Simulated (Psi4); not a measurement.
**wB97M-V/def2-SVPD run of AlCl2F (SMILES [F][Al]([Cl])[Cl])**

What is the vertical singlet–triplet gap of AlCl2F at wB97M-V/def2-SVPD? 

Program for the calculation: Psi4 1.11.

### Step 1. Starting point

AlCl2F has 4 atoms, charge 0, and is taken as a singlet. As SMILES, `[F][Al]([Cl])[Cl]`. The coordinates come from a PBE0-D4/def2-TZVP relaxation.

Bond lengths: F1–Al2 1.633 Å, Al2–Cl3 2.065 Å, Al2–Cl4 2.065 Å. Angles: F1–Al2–Cl3 119.2°, F1–Al2–Cl4 119.2°, Cl3–Al2–Cl4 121.5°.

### Step 2. A single-point energy at wB97M-V/def2-SVPD

The input, calc.in:

```
memory 2200 MB

molecule system {
  0 1
  F
  Al 1 1.63261
  Cl 2 2.06473 1 119.24288
  Cl 2 2.064736 1 119.24227 3 -179.98797
  symmetry c1
  no_reorient
  no_com
}

set basis def2-SVPD
set puream true
set e_convergence 1e-09
set d_convergence 1e-08
set scf_type pk
set dft_radial_points 99
set dft_spherical_points 590

result = energy('wb97m-v')
```

On the command line:

```
$ psi4 -n 1 calc.in calc.out
```

calc.out:

```text
[...]
  Running in c1 symmetry.
[...]
  Nuclear repulsion =  244.295380333517159
[...]
  Multiplicity = 1
[...]
  Nalpha       = 28
  Nbeta        = 28
[...]
    Number of basis functions: 101
[...]
   @RKS iter   1: -1262.30371910684107   -4.71064e-01   4.87029e-03 ADIIS/DIIS
[...]
   @RKS iter  11: -1262.39758003433644   -1.59162e-12   2.22711e-09 DIIS
[...]
    Orbital Energies [Eh]
    ---------------------
    Doubly Occupied:
       1A   -101.868280     2A   -101.868270     3A    -56.403376
       4A    -24.916028     5A     -9.668036     6A     -9.668032
       7A     -7.376741     8A     -7.376733     9A     -7.372799
      10A     -7.372797    11A     -7.372072    12A     -7.372057
      13A     -4.386557    14A     -2.906248    15A     -2.901907
      16A     -2.901759    17A     -1.292671    18A     -0.967546
      19A     -0.955902    20A     -0.613675    21A     -0.559666
      22A     -0.556445    23A     -0.543179    24A     -0.497296
      25A     -0.469019    26A     -0.465987    27A     -0.453131
      28A     -0.442080
[...]
  @RKS Final Energy: -1262.39758003433644
   => Energetics <=
    Nuclear Repulsion Energy =            244.2953803335171585
    One-Electron Energy =               -2233.1825211488198875
    Two-Electron Energy =                 791.9481527517909853
    DFT Exchange-Correlation Energy =     -65.6925631695001329
    Empirical Dispersion Energy =           0.0000000000000000
    VV10 Nonlocal Energy =                  0.2339711986756226
    Total Energy =                      -1262.3975800343362152
[...]
 Multipole Moments:
 ------------------------------------------------------------------------------------
     Multipole            Electronic (a.u.)      Nuclear  (a.u.)        Total (a.u.)
 ------------------------------------------------------------------------------------
 L = 1.  Multiply by 2.5417464519 to convert [e a0] to [Debye]
 Dipole X            :          0.0003075           -0.0000761            0.0002314
 Dipole Y            :         -0.0000218            0.0000032           -0.0000185
 Dipole Z            :         -0.7759691            0.9556098            0.1796407
 Magnitude           :                                                    0.1796409
[...]
```

Run time: 35 s. Hardware: 1 thread of Intel Xeon 6975P-C (Granite Rapids), shared host; peak memory 1.2 GiB.

### Step 3. The triplet at the same level

The input, alcl2f.xyz:

```xyz
4
AlCl2F
F      0.087420     0.388220     1.682350
Al     0.004800     0.021530     0.093600
Cl     1.223040    -1.463690    -0.663450
Cl    -1.315270     1.053930    -1.112510
```

The input, alcl2f.py:

```python
import psi4

psi4.set_memory(2200000000)
psi4.set_num_threads(1)
psi4.set_output_file('alcl2f.out', False)

with open('alcl2f.xyz') as f:
    atoms = ''.join(f.readlines()[2:])
mol = psi4.geometry('0 3\n' + atoms + 'symmetry c1')

psi4.set_options({
    'reference': 'uks',
    'puream': True,
    'e_convergence': 1e-09,
    'd_convergence': 1e-08,
    'scf_type': 'pk',
    'dft_radial_points': 99,
    'dft_spherical_points': 590,
    'maxiter': 100,
})

energy_value = psi4.energy("wb97m-v/def2-SVPD")
print('E =', round(energy_value, 9))
```

On the command line:

```
$ python alcl2f.py
```

alcl2f.out:

```text
[...]
  Running in c1 symmetry.
[...]
  Nuclear repulsion =  244.295361750994289
[...]
  Multiplicity = 3
[...]
  Nalpha       = 29
  Nbeta        = 27
[...]
    Number of basis functions: 101
[...]
   @UKS iter   1: -1262.04072503162433   -2.08070e-01   4.78060e-03 ADIIS/DIIS
[...]
   @UKS iter  17: -1262.13399987752859   -5.45697e-12   5.98037e-09 DIIS
[...]
   @S^2 Observed:                2.007290277E+00
[...]
    Orbital Energies [Eh]
    ---------------------
    Alpha Occupied:
       1A   -101.930229     2A   -101.930218     3A    -56.358971
       4A    -24.889460     5A     -9.730163     6A     -9.730156
       7A     -7.444229     8A     -7.444197     9A     -7.435335
      10A     -7.435328    11A     -7.431910    12A     -7.431903
      13A     -4.346641    14A     -2.863754    15A     -2.861893
      16A     -2.861834    17A     -1.267332    18A     -1.025560
      19A     -1.016513    20A     -0.616465    21A     -0.567235
      22A     -0.563412    23A     -0.533930    24A     -0.530294
      25A     -0.528842    26A     -0.508145    27A     -0.507370
      28A     -0.500090    29A     -0.188535
    Alpha Virtual:
[...]
  @UKS Final Energy: -1262.13399987752859
   => Energetics <=
    Nuclear Repulsion Energy =            244.2953617509942887
    One-Electron Energy =               -2231.8531848831507887
    Two-Electron Energy =                 790.8257198805338248
    DFT Exchange-Correlation Energy =     -65.6348658557569991
    Empirical Dispersion Energy =           0.0000000000000000
    VV10 Nonlocal Energy =                  0.2329692298511495
    Total Energy =                      -1262.1339998775285949
[...]
 Multipole Moments:
 ------------------------------------------------------------------------------------
     Multipole            Electronic (a.u.)      Nuclear  (a.u.)        Total (a.u.)
 ------------------------------------------------------------------------------------
 L = 1.  Multiply by 2.5417464519 to convert [e a0] to [Debye]
 Dipole X            :          0.0026900           -0.0483080           -0.0456180
 Dipole Y            :          0.0106349           -0.2145795           -0.2039445
 Dipole Z            :          0.0439456           -0.9299528           -0.8860071
 Magnitude           :                                                    0.9103203
[...]
```

Standard output:

```text
E = -1262.133999878
```

Wall time 62 s (1 thread of Intel Xeon 6975P-C (Granite Rapids), shared host); peak memory 1.2 GiB.

### Step 4. Outcome

Level: wB97M-V/def2-SVPD.

| quantity | value |
| --- | --- |
| singlet: total energy | -1262.39758 Eh |
| singlet: dipole moment | 0.46 D |
| singlet: HOMO energy | -12.03 eV |
| singlet: LUMO energy | -0.24 eV |
| singlet: HOMO–LUMO gap | 11.79 eV |
| triplet: total energy | -1262.13400 Eh |
| triplet: dipole moment | 2.31 D |
| triplet: HOMO energy (highest over α and β) | -5.13 eV |
| triplet: ⟨S²⟩ | 2.007 |
| vertical energy of the triplet above the singlet | 7.172 eV |

**Reading.** At this shape the triplet lies 7.17 eV (692 kJ/mol) above the singlet.
